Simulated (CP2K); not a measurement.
# InH3 (SMILES [InH3]): PM6

Aim: the energy change on altering one bond length of InH3 at PM6, from 2 runs. 

Program for the calculation: CP2K 2026.2.

1 further run of the same task is left out (set aside as unsound or not needed). Runs told in other sessions of the task aren't counted.

### Step 1. The system as given

InH3 has 4 atoms, charge 0, and is taken as a singlet. SMILES: `[InH3]`. The coordinates come from a PBE0-D4/def2-TZVP relaxation.

Bond lengths: In1–H2 1.724 Å, In1–H3 1.724 Å, In1–H4 1.724 Å. Angles: H2–In1–H3 120.0°, H2–In1–H4 120.0°, H3–In1–H4 120.0°.

### Step 2. A single-point energy at PM6

Contents of calc.inp:

```
&FORCE_EVAL
  METHOD Quickstep
  &DFT
    &QS
      METHOD PM6
      EPS_DEFAULT 1.0E-10
      &SE
        &COULOMB
          CUTOFF [angstrom] 50
          RC_RANGE [angstrom] 0
        &END COULOMB
        &EXCHANGE
          CUTOFF [angstrom] 50
          RC_RANGE [angstrom] 0
        &END EXCHANGE
      &END SE
    &END QS
    ! isolated system
    &POISSON
      PERIODIC NONE
      POISSON_SOLVER ANALYTIC
    &END POISSON
    &SCF
      SCF_GUESS ATOMIC
      EPS_SCF 1.0E-07
      MAX_SCF 40
      &OT
        MINIMIZER DIIS
        PRECONDITIONER FULL_SINGLE_INVERSE
      &END OT
      &OUTER_SCF
        EPS_SCF 1.0E-07
        MAX_SCF 10
      &END OUTER_SCF
    &END SCF
    &PRINT
      &MOMENTS
        PERIODIC F
        REFERENCE COM
        MAX_MOMENT 1
      &END MOMENTS
      &MO_CUBES
        NLUMO 1
        NHOMO -1
        WRITE_CUBE F
      &END MO_CUBES
      &HIRSHFELD OFF
      &END HIRSHFELD
    &END PRINT
  &END DFT
  ! atoms, cell and kinds
  &SUBSYS
    &CELL
      ABC 11.8 13 12
      PERIODIC NONE
    &END CELL
    &COORD
      In     0.013900    -0.015100    -0.005100
      H      0.415500     1.516000     0.678200
      H     -1.095600    -0.107300    -1.321400
      H      0.721800    -1.454000     0.628000
    &END COORD
    &TOPOLOGY
      &CENTER_COORDINATES
      &END CENTER_COORDINATES
    &END TOPOLOGY
  &END SUBSYS
&END FORCE_EVAL

&GLOBAL
  PROJECT_NAME calc
  RUN_TYPE ENERGY
  PRINT_LEVEL MEDIUM
&END GLOBAL
```

Run with:

```
OMP_NUM_THREADS=1 cp2k.psmp -i calc.inp > calc.out 2>&1
```

Log:

```text
CP2K| version string:                                       CP2K version 2026.2
[...]
 GLOBAL| Method name                                                        CP2K
[...]
 GLOBAL| Run type                                                         ENERGY
[...]
                             - Atoms:                                          4
[...]
                             - Spherical basis functions:                      7
[...]
 Number of electrons:                                                          6
[...]
     1 OT DIIS     0.80E-01    0.0     0.51612918        -2.2195004415 -2.22E+00
[...]
     1 OT DIIS     0.80E-01    0.0     0.00000009        -3.3629793086 -2.24E-13
  *** SCF run converged in     1 steps ***
  Core-core repulsion energy [eV]:                             84.22645889012595
  Core Hamiltonian energy [eV]:                              -128.53472450031342
  Two-electron integral energy [eV]:                          -94.40611051537859
  Electronic energy [eV]:                                    -175.73777975800272
  Total energy [eV]:                                          -91.51132086787675
  Atomic reference energy [eV]:                                95.64051598683004
  Heat of formation [kcal/mol]:                                95.22150909224888
[...]
 SE_DIPOLE| Moment [Debye]         -0.00003662      -0.00001052       0.00002767
 SE_DIPOLE| Derivative [a.u.]       0.00000000       0.00000000       0.00000000
 *** WARNING in qs_scf_post_se.F:140 :: Printing of MO cube files not ***
 *** implemented for Semi-Empirical method.                           ***
 ENERGY| Total FORCE_EVAL ( QS ) energy [hartree]             -3.362979308596540
[...]
```

It took 0.42 s on 1 thread of Arm Neoverse V2, shared host.

### Step 3. The distorted shape at the same level

Contents of mol.inp:

```
&GLOBAL
  PROJECT_NAME mol
  RUN_TYPE ENERGY
  PRINT_LEVEL MEDIUM
&END GLOBAL

&FORCE_EVAL
  METHOD Quickstep
  &DFT
    &QS
      METHOD PM6
      EPS_DEFAULT 1.0E-10
      &SE
        &COULOMB
          CUTOFF [angstrom] 50
          RC_RANGE [angstrom] 0
        &END COULOMB
        &EXCHANGE
          CUTOFF [angstrom] 50
          RC_RANGE [angstrom] 0
        &END EXCHANGE
      &END SE
    &END QS
    &POISSON
      PERIODIC NONE
      POISSON_SOLVER ANALYTIC
    &END POISSON
    &SCF
      SCF_GUESS ATOMIC
      EPS_SCF 1.0E-07
      MAX_SCF 40
      &OT
        MINIMIZER DIIS
        PRECONDITIONER FULL_SINGLE_INVERSE
      &END OT
      &OUTER_SCF
        EPS_SCF 1.0E-07
        MAX_SCF 10
      &END OUTER_SCF
    &END SCF
    &PRINT
      &MOMENTS
        PERIODIC F
        REFERENCE COM
        MAX_MOMENT 1
      &END MOMENTS
      &MO_CUBES
        NLUMO 1
        NHOMO -1
        WRITE_CUBE F
      &END MO_CUBES
      &HIRSHFELD OFF
      &END HIRSHFELD
    &END PRINT
  &END DFT
  &SUBSYS
    &CELL
      ABC 12.4 14.1 12.5
      PERIODIC NONE
    &END CELL
    &COORD
      In    -0.552419     1.136018    -0.511579
      H     -0.150819     2.667118     0.171721
      H     -1.661919     1.043818    -1.827879
      H      0.721800    -1.454000     0.628000
    &END COORD
    &TOPOLOGY
      &CENTER_COORDINATES
      &END CENTER_COORDINATES
    &END TOPOLOGY
  &END SUBSYS
&END FORCE_EVAL
```

Run with:

```
OMP_NUM_THREADS=1 cp2k.psmp -i mol.inp -o mol.out
```

Log:

```text
CP2K| version string:                                       CP2K version 2026.2
[...]
 GLOBAL| Method name                                                        CP2K
[...]
 GLOBAL| Run type                                                         ENERGY
[...]
 GENERATE| WARNING:: No connections detected for Hydrogen - Atom Nr:         4 !
 GENERATE|  Preliminary Number of Bonds generated:                             0
 GENERATE|  Achieved consistency in connectivity generation.
[...]
                             - Atoms:                                          4
[...]
                             - Spherical basis functions:                      7
[...]
 Number of electrons:                                                          6
[...]
     1 OT DIIS     0.80E-01    0.0     0.53659762        -2.3735502287 -2.37E+00
[...]
    11 OT DIIS     0.80E-01    0.0     0.00000008        -3.1323477811 -1.76E-13
  *** SCF run converged in    11 steps ***
  Core-core repulsion energy [eV]:                             71.15371556861943
  Core Hamiltonian energy [eV]:                              -121.04854180287937
  Two-electron integral energy [eV]:                          -70.68138321825798
  Electronic energy [eV]:                                    -156.38923341200837
  Total energy [eV]:                                          -85.23551784338893
  Atomic reference energy [eV]:                                95.64051598683004
  Heat of formation [kcal/mol]:                               239.94497638843984
[...]
 SE_DIPOLE| Moment [Debye]          0.35563869      -0.72279631       0.31805431
 SE_DIPOLE| Derivative [a.u.]       0.00000000       0.00000000       0.00000000
 *** WARNING in qs_scf_post_se.F:140 :: Printing of MO cube files not ***
 *** implemented for Semi-Empirical method.                           ***
 ENERGY| Total FORCE_EVAL ( QS ) energy [hartree]             -3.132347781086934
[...]
```

Wall time 0.46 s (1 thread of Arm Neoverse V2, shared host).

### Step 4. Outcome

At PM6:

| quantity | value |
| --- | --- |
| first shape: total energy | -3.36298 Eh |
| first shape: dipole moment | 0.00 D |
| first shape: heat of formation | 95.2 kcal/mol |
| distorted shape: total energy | -3.13235 Eh |
| distorted shape: dipole moment | 0.87 D |
| distorted shape: heat of formation | 239.9 kcal/mol |
| energy change with the In1–H4 bond stretched from 1.724 to 3.103 Å | 6.276 eV |

One bond (distorted shape) is far stretched, which a spin-restricted single reference describes badly. With the In1–H4 bond stretched from 1.724 to 3.103 Å the energy rises by 6.28 eV (145 kcal/mol). The first shape isn't relaxed at this level, so the change isn't measured from a minimum. A restricted reference can't describe the breaking bond well at this length.
